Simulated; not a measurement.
# CHFSe: an energy map over bond length F1–C2 and bond length C2–Se3

A grid of calculations on CHFSe, SMILES FC=[Se], to see where the energy is lowest and how it rises around there.

Method: RKS B3LYP-D4/def2-TZVP; program: unnamed code.

## 1. The system as given

SMILES `FC=[Se]`, 4 atoms, charge 0, spin multiplicity 1.

Atoms are counted from 1 here; the program's logs count them from 0.

Bond lengths: F1–C2 1.332 Å, C2–Se3 1.756 Å, C2–H4 1.111 Å. Angles: F1–C2–Se3 124.3°, F1–C2–H4 110.3°, Se3–C2–H4 125.4°.

Coordinates:

| atom | x (Å) | y (Å) | z (Å) |
| --- | --- | --- | --- |
| F1 | -1.16929 | -0.39363 | 0.51462 |
| C2 | -0.04989 | 0.04620 | -0.05764 |
| Se3 | 1.55780 | -0.54654 | 0.32823 |
| H4 | -0.28322 | 0.83366 | -0.80561 |

## 2. The minimum at this level

File input.yaml:

```yaml
crystal:
  periodic: [false, false, false]
  atoms:
    - { symbol: F, position_ang: [-1.16929, -0.393629, 0.514615] }
    - { symbol: C, position_ang: [-0.049894, 0.046201, -0.057636] }
    - { symbol: Se, position_ang: [1.557802, -0.546537, 0.328231] }
    - { symbol: H, position_ang: [-0.283218, 0.833665, -0.805611] }
basis:
  gaussian: { orbitals: def2-TZVP }
hamiltonian:
  xc: { name: B3LYP }
  dispersion: d4
output:
  forces: true
relax:
  f_tol: 0.003
  max_steps: 120
```

Command:

```console
> dft run input.yaml --threads 1 --pin off --max-ram 2560MiB --backend cpu --events-out ev --progress --plain --runs-dir out
```

Standard output, cut to the lines that bear on the results:

```text
Warning: RAYON_NUM_THREADS=1 ignored (pool sized by the plan → 1); use --threads N
[...]
Functional definition: B3LYP
[...]
789 factors; their error is unknown
[...]
mean field -69121.32050419 eV, -2540.1616764152 hartree, gradient 2.3e-5 eV, S^2 0.000000; 0 other end points of the search recorded, 0 dependent functions left out
[...]
reference -69121.32068339 eV, -2540.1616830008 hartree; 25, 25 occupied and 91, 91 virtual orbitals, 789 factors
relax step   1: F+E_penalty+E_count = -69121.41775893 eV  Δ(F+E_penalty+E_count) = +0.000e0 eV  max|allowed force component| = 5.435e-1 eV/Å  Δτ_max = 0.0000 Å  (27 SCF iters, accepted)
[...]
relax step   5: F+E_penalty+E_count = -69121.43017980 eV  Δ(F+E_penalty+E_count) = -6.839e-6 eV  max|allowed force component| = 4.713e-3 eV/Å  Δτ_max = 0.0007 Å  (34 SCF iters, accepted)
[...]
relax step   6: F+E_penalty+E_count = -69121.43018026 eV  Δ(F+E_penalty+E_count) = -4.558e-7 eV  max|allowed force component| = 1.231e-3 eV/Å  Δτ_max = 0.0001 Å  (34 SCF iters, accepted)
789 factors; their error is unknown
[...]
mean field -69121.33275145 eV, -2540.1621264938 hartree, gradient 7.1e-6 eV, S^2 0.000000; 1 other end points of the search recorded, 0 dependent functions left out
[...]
reference -69121.33292971 eV, -2540.1621330446 hartree; 25, 25 occupied and 91, 91 virtual orbitals, 789 factors
Total energy: -69121.43035851 eV, -2540.1657134870 hartree
Atom 0 at    -1.165188    -0.389814     0.509446 Å, force     0.000462     0.000123    -0.000171 eV/Å
Atom 1 at    -0.047019     0.050043    -0.061789 Å, force     0.000852    -0.001103     0.000960 eV/Å
Atom 2 at     1.547324    -0.540890     0.324360 Å, force    -0.001231     0.000452    -0.000288 eV/Å
Atom 3 at    -0.279717     0.820362    -0.792418 Å, force    -0.000083     0.000528    -0.000501 eV/Å
Dipole moment:    -0.080847     0.190324    -0.177642 e Å
```

Run time: 20 s. Hardware: 1 thread of Arm Neoverse V2, shared host; peak memory 0.2 GiB.

Relaxation path: (the energy doesn't fall at every step)

| step | energy from step 1 (eV) | largest force component (eV/Å) |
| --- | --- | --- |
| 1 | 0.0000 | 0.5435 |
| 2 | -0.0113 | 0.1677 |
| 3 | 0.0824 | 1.0513 |
| 4 | -0.0124 | 0.0118 |
| 5 | -0.0124 | 0.0047 |
| 6 | -0.0124 | 0.0012 |

Close pairs (by a distance rule), those that changed most:

| bond | before (Å) | after (Å) | change (Å) |
| --- | --- | --- | --- |
| C2–H4 | 1.111 | 1.087 | -0.024 |
| C2–Se3 | 1.756 | 1.744 | -0.013 |
| F1–C2 | 1.332 | 1.330 | -0.001 |

## 3. The grid

- bond length F1–C2: 13 values from 1.091 to 1.996 Å
- bond length C2–Se3: 13 values from 1.534 to 2.180 Å

Nothing else is relaxed (all other coordinates rigid). Energies count from the relaxed molecule at the same level.

Of the runs on the grid, 3 are shown in the steps below; the others differ only in the two coordinates.

## 4. Grid point bond length F1–C2 = 1.317 Å, bond length C2–Se3 = 1.749 Å

File input.yaml:

```yaml
crystal:
  periodic: [false, false, false]
  atoms:
    - { symbol: F, position_ang: [-1.165188, -0.389814, 0.509446] }
    - { symbol: C, position_ang: [-0.05832, 0.045598, -0.056016] }
    - { symbol: Se, position_ang: [1.540934, -0.547156, 0.331322] }
    - { symbol: H, position_ang: [-0.291018, 0.815916, -0.786645] }
basis:
  gaussian: { orbitals: def2-TZVP }
hamiltonian:
  xc: { name: B3LYP }
  dispersion: d4
output:
  forces: true
```

Command:

```console
> dft run input.yaml --threads 1 --pin off --max-ram 2560MiB --backend cpu --events-out ev --progress --plain --runs-dir out
```

Standard output, cut to the lines that bear on the results:

```text
Warning: RAYON_NUM_THREADS=1 ignored (pool sized by the plan → 1); use --threads N
[...]
Functional definition: B3LYP
[...]
789 factors; their error is unknown
[...]
mean field -69121.32906283 eV, -2540.1619909394 hartree, gradient 2.4e-5 eV, S^2 0.000000; 0 other end points of the search recorded, 0 dependent functions left out
[...]
reference -69121.32924110 eV, -2540.1619974908 hartree; 25, 25 occupied and 91, 91 virtual orbitals, 789 factors
Total energy: -69121.42669876 eV, -2540.1655789937 hartree
Atom 0 at    -1.165188    -0.389814     0.509446 Å, force    -0.415588    -0.176008     0.224658 eV/Å
Atom 1 at    -0.058320     0.045598    -0.056016 Å, force     0.473961     0.103790    -0.160662 eV/Å
Atom 2 at     1.540934    -0.547156     0.331322 Å, force    -0.102078     0.053010    -0.039682 eV/Å
Atom 3 at    -0.291018     0.815916    -0.786645 Å, force     0.043705     0.019208    -0.024315 eV/Å
Dipole moment:    -0.103723     0.190017    -0.174523 e Å
```

Wall time 2.3 s (1 thread of Arm Neoverse V2, shared host); peak memory 0.18 GiB.

On the map this point reads 0.08 kcal/mol.

## 5. Grid point bond length F1–C2 = 1.317 Å, bond length C2–Se3 = 2.126 Å

Edit input.yaml of step 4 so:

```diff
@@ -5,3 +5,3 @@
     - { symbol: C, position_ang: [-0.05832, 0.045598, -0.056016] }
-    - { symbol: Se, position_ang: [1.540934, -0.547156, 0.331322] }
+    - { symbol: Se, position_ang: [1.885656, -0.674925, 0.414814] }
     - { symbol: H, position_ang: [-0.291018, 0.815916, -0.786645] }
```

Command:

```console
> dft run input.yaml --threads 1 --pin off --max-ram 2560MiB --backend cpu --events-out ev --progress --plain --runs-dir out
```

Standard output, cut to the lines that bear on the results:

```text
Warning: RAYON_NUM_THREADS=1 ignored (pool sized by the plan → 1); use --threads N
[...]
Functional definition: B3LYP
[...]
789 factors; their error is unknown
[...]
mean field -69119.95977503 eV, -2540.1116705409 hartree, gradient 3.3e-5 eV, S^2 0.000000; 0 other end points of the search recorded, 0 dependent functions left out
[...]
reference -69119.95995667 eV, -2540.1116772162 hartree; 25, 25 occupied and 91, 91 virtual orbitals, 789 factors
Total energy: -69120.05262915 eV, -2540.1150828670 hartree
Atom 0 at    -1.165188    -0.389814     0.509446 Å, force     0.831392     0.072013    -0.173353 eV/Å
Atom 1 at    -0.058320     0.045598    -0.056016 Å, force     3.670551    -1.899636     1.420451 eV/Å
Atom 2 at     1.885656    -0.674925     0.414814 Å, force    -4.789661     1.752990    -1.138108 eV/Å
Atom 3 at    -0.291018     0.815916    -0.786645 Å, force     0.287719     0.074632    -0.108990 eV/Å
Dipole moment:    -0.275823     0.235422    -0.198086 e Å
```

It took 2.6 s on 1 thread of Arm Neoverse V2, shared host; peak memory 0.18 GiB.

On the map this point reads 32 kcal/mol.

## 6. Point bond length F1–C2 = 1.619 Å, bond length C2–Se3 = 1.911 Å

File input.yaml:

```yaml
crystal:
  periodic: [false, false, false]
  atoms:
    - { symbol: F, position_ang: [-1.165188, -0.389814, 0.509446] }
    - { symbol: C, position_ang: [0.195495, 0.145442, -0.185681] }
    - { symbol: Se, position_ang: [1.942879, -0.502215, 0.237534] }
    - { symbol: H, position_ang: [-0.037203, 0.91576, -0.91631] }
basis:
  gaussian: { orbitals: def2-TZVP }
hamiltonian:
  xc: { name: B3LYP }
  dispersion: d4
output:
  forces: true
```

Command:

```console
> dft run input.yaml --threads 1 --pin off --max-ram 2560MiB --backend cpu --events-out ev --progress --plain --runs-dir out
```

Standard output, cut to the lines that bear on the results:

```text
Warning: RAYON_NUM_THREADS=1 ignored (pool sized by the plan → 1); use --threads N
[...]
Functional definition: B3LYP
[...]
789 factors; their error is unknown
[...]
mean field -69119.92558486 eV, -2540.1104140752 hartree, gradient 7.2e-5 eV, S^2 0.000000; 0 other end points of the search recorded, 0 dependent functions left out
[...]
reference -69119.92576336 eV, -2540.1104206349 hartree; 25, 25 occupied and 91, 91 virtual orbitals, 789 factors
Total energy: -69120.01894853 eV, -2540.1138451270 hartree
Atom 0 at    -1.165188    -0.389814     0.509446 Å, force     4.115318     1.648403    -2.131508 eV/Å
Atom 1 at     0.195495     0.145442    -0.185681 Å, force     0.722546    -2.916810     2.786043 eV/Å
Atom 2 at     1.942879    -0.502215     0.237534 Å, force    -4.396732     1.435862    -0.873908 eV/Å
Atom 3 at    -0.037203     0.915760    -0.916310 Å, force    -0.441132    -0.167455     0.219372 eV/Å
Dipole moment:     0.252241     0.234723    -0.262418 e Å
```

Run time: 2.5 s. Hardware: 1 thread of Arm Neoverse V2, shared host; peak memory 0.18 GiB.

On the map this point reads 33 kcal/mol.

## 7. Energy over the grid

169 points were computed. Energies in kcal/mol, from the relaxed molecule at the same level:

```tsv
bond length C2–Se3 (Å) ↓, bond length F1–C2 (Å) →	1.091	1.166	1.242	1.317	1.393	1.468	1.543	1.619	1.694	1.769	1.845	1.920	1.996
2.180	73	50	40	38	42	49	57	67	76	86	95	103	111
2.126	68	44	33	32	35	42	50	60	69	78	87	95	103
2.072	62	38	27	25	29	35	43	52	62	71	79	88	95
2.018	57	32	21	19	22	29	36	45	54	63	72	80	88
1.964	52	27	16	13	16	22	30	39	47	56	65	72	80
1.911	48	23	11	8	11	17	24	33	41	50	58	66	73
1.857	45	19	7	4	6	12	19	27	35	44	52	59	67
1.803	44	17	5	1	3	8	15	23	31	39	47	54	61
1.749	44	17	4	0	2	6	13	20	28	36	43	50	57
1.696	47	19	6	1	2	6	12	20	27	34	42	49	55
1.642	53	25	10	5	6	9	15	22	29	36	43	49	56
1.588	63	34	19	13	13	16	21	28	34	41	48	54	60
1.534	78	48	32	26	25	28	33	38	45	51	57	63	69
```

The largest force on an atom (eV/Å) at each point:

| bond length C2–Se3 (Å) ↓, bond length F1–C2 (Å) → | 1.091 | 1.166 | 1.242 | 1.317 | 1.393 | 1.468 | 1.543 | 1.619 | 1.694 | 1.769 | 1.845 | 1.920 | 1.996 |
| --- | --- | --- | --- | --- | --- | --- | --- | --- | --- | --- | --- | --- | --- |
| 2.180 | 20.4 | 11.4 | 6.4 | 5.3 | 5.4 | 5.5 | 5.7 | 5.8 | 5.9 | 6.0 | 6.1 | 6.2 | 6.2 |
| 2.126 | 20.5 | 11.5 | 6.4 | 5.2 | 5.4 | 5.5 | 5.7 | 5.8 | 5.9 | 6.0 | 6.1 | 6.2 | 6.3 |
| 2.072 | 20.6 | 11.6 | 6.4 | 5.1 | 5.3 | 5.4 | 5.6 | 5.7 | 5.9 | 6.0 | 6.1 | 6.2 | 6.3 |
| 2.018 | 20.6 | 11.5 | 6.3 | 4.8 | 5.0 | 5.2 | 5.4 | 5.5 | 5.7 | 5.9 | 6.0 | 6.1 | 6.2 |
| 1.964 | 20.5 | 11.4 | 6.1 | 4.4 | 4.6 | 4.8 | 5.0 | 5.2 | 5.4 | 5.6 | 5.7 | 5.8 | 6.0 |
| 1.911 | 20.3 | 11.2 | 5.8 | 3.8 | 4.0 | 4.3 | 4.6 | 4.9 | 5.0 | 5.1 | 5.3 | 5.4 | 5.5 |
| 1.857 | 20.4 | 10.8 | 5.3 | 2.9 | 3.2 | 3.7 | 4.5 | 4.8 | 4.8 | 4.7 | 4.5 | 4.7 | 4.8 |
| 1.803 | 20.8 | 10.7 | 4.6 | 1.7 | 2.2 | 3.5 | 4.3 | 4.6 | 4.7 | 4.6 | 4.4 | 4.1 | 3.9 |
| 1.749 | 21.1 | 11.0 | 4.5 | 0.5 | 1.9 | 3.3 | 4.1 | 4.4 | 4.5 | 4.4 | 4.2 | 4.0 | 3.8 |
| 1.696 | 21.5 | 11.3 | 4.8 | 1.9 | 2.5 | 3.3 | 3.9 | 4.2 | 4.3 | 4.2 | 4.1 | 3.9 | 3.7 |
| 1.642 | 22.0 | 11.7 | 5.1 | 4.7 | 4.7 | 5.3 | 5.4 | 5.2 | 4.8 | 4.4 | 4.0 | 3.8 | 3.6 |
| 1.588 | 22.5 | 12.2 | 8.7 | 8.2 | 7.8 | 8.2 | 8.2 | 8.0 | 7.7 | 7.3 | 6.9 | 6.5 | 6.1 |
| 1.534 | 23.1 | 14.0 | 13.3 | 12.8 | 12.2 | 12.2 | 12.2 | 12.0 | 11.6 | 11.2 | 10.8 | 10.5 | 10.2 |

On the same grid, dipole moment (D):

| bond length C2–Se3 (Å) ↓, bond length F1–C2 (Å) → | 1.091 | 1.166 | 1.242 | 1.317 | 1.393 | 1.468 | 1.543 | 1.619 | 1.694 | 1.769 | 1.845 | 1.920 | 1.996 |
| --- | --- | --- | --- | --- | --- | --- | --- | --- | --- | --- | --- | --- | --- |
| 2.180 | 3.72 | 3.08 | 2.52 | 2.08 | 1.78 | 1.67 | 1.74 | 1.95 | 2.25 | 2.60 | 2.97 | 3.35 | 3.74 |
| 2.126 | 3.58 | 2.95 | 2.41 | 1.98 | 1.71 | 1.62 | 1.72 | 1.96 | 2.28 | 2.64 | 3.02 | 3.41 | 3.81 |
| 2.072 | 3.43 | 2.82 | 2.29 | 1.89 | 1.64 | 1.58 | 1.71 | 1.98 | 2.31 | 2.69 | 3.09 | 3.48 | 3.89 |
| 2.018 | 3.28 | 2.69 | 2.17 | 1.79 | 1.57 | 1.55 | 1.71 | 2.00 | 2.36 | 2.74 | 3.15 | 3.56 | 3.97 |
| 1.964 | 3.13 | 2.55 | 2.05 | 1.69 | 1.50 | 1.53 | 1.72 | 2.04 | 2.41 | 2.81 | 3.23 | 3.65 | 4.07 |
| 1.911 | 2.97 | 2.41 | 1.93 | 1.60 | 1.45 | 1.51 | 1.74 | 2.08 | 2.47 | 2.89 | 3.32 | 3.75 | 4.17 |
| 1.857 | 2.82 | 2.27 | 1.81 | 1.51 | 1.40 | 1.50 | 1.77 | 2.13 | 2.54 | 2.98 | 3.42 | 3.86 | 4.29 |
| 1.803 | 2.66 | 2.12 | 1.69 | 1.42 | 1.36 | 1.51 | 1.81 | 2.20 | 2.63 | 3.07 | 3.53 | 3.98 | 4.42 |
| 1.749 | 2.49 | 1.98 | 1.57 | 1.34 | 1.33 | 1.53 | 1.86 | 2.28 | 2.72 | 3.18 | 3.65 | 4.11 | 4.55 |
| 1.696 | 2.34 | 1.84 | 1.46 | 1.26 | 1.31 | 1.56 | 1.92 | 2.36 | 2.82 | 3.30 | 3.78 | 4.24 | 4.69 |
| 1.642 | 2.18 | 1.70 | 1.35 | 1.20 | 1.31 | 1.60 | 2.00 | 2.46 | 2.94 | 3.42 | 3.91 | 4.39 | 4.85 |
| 1.588 | 2.02 | 1.56 | 1.24 | 1.16 | 1.32 | 1.66 | 2.08 | 2.56 | 3.06 | 3.56 | 4.06 | 4.54 | 5.01 |
| 1.534 | 1.86 | 1.43 | 1.15 | 1.12 | 1.35 | 1.73 | 2.18 | 2.68 | 3.19 | 3.70 | 4.21 | 4.70 | 5.17 |

## 8. What came out

```
                       quantity                                                                                                                                                             value
                   lowest point                                                                                          bond length F1–C2 = 1.317 Å, bond length C2–Se3 = 1.749 Å, 0.08 kcal/mol
         highest computed point                                                                          bond length F1–C2 = 1.996 Å, bond length C2–Se3 = 2.180 Å, 111 kcal/mol above the lowest
largest force on an atom (eV/Å)    0.5 at bond length F1–C2 = 1.317 Å, bond length C2–Se3 = 1.749 Å to 23.1 at bond length F1–C2 = 1.091 Å, bond length C2–Se3 = 1.534 Å; 0.5 at the lowest point
              dipole moment (D)  1.12 at bond length F1–C2 = 1.317 Å, bond length C2–Se3 = 1.534 Å to 5.17 at bond length F1–C2 = 1.996 Å, bond length C2–Se3 = 1.534 Å; 1.34 at the lowest point
        time for the whole task                                                                                                                                  7.5 min on 1 thread, shared host
```

**Reading.** The lowest computed point is at bond length F1–C2 = 1.317 Å, bond length C2–Se3 = 1.749 Å, 0.08 kcal/mol from the relaxed molecule at the same level. No other kind of well shows on this grid. The highest computed point, bond length F1–C2 = 1.996 Å, bond length C2–Se3 = 2.180 Å, lies 111 kcal/mol above the lowest. Round the minimum the valley is somewhat tilted: raising bond length F1–C2 shifts the best value of bond length C2–Se3 downwards (coupling k₁₂/√(k₁₁k₂₂) about 0.1).
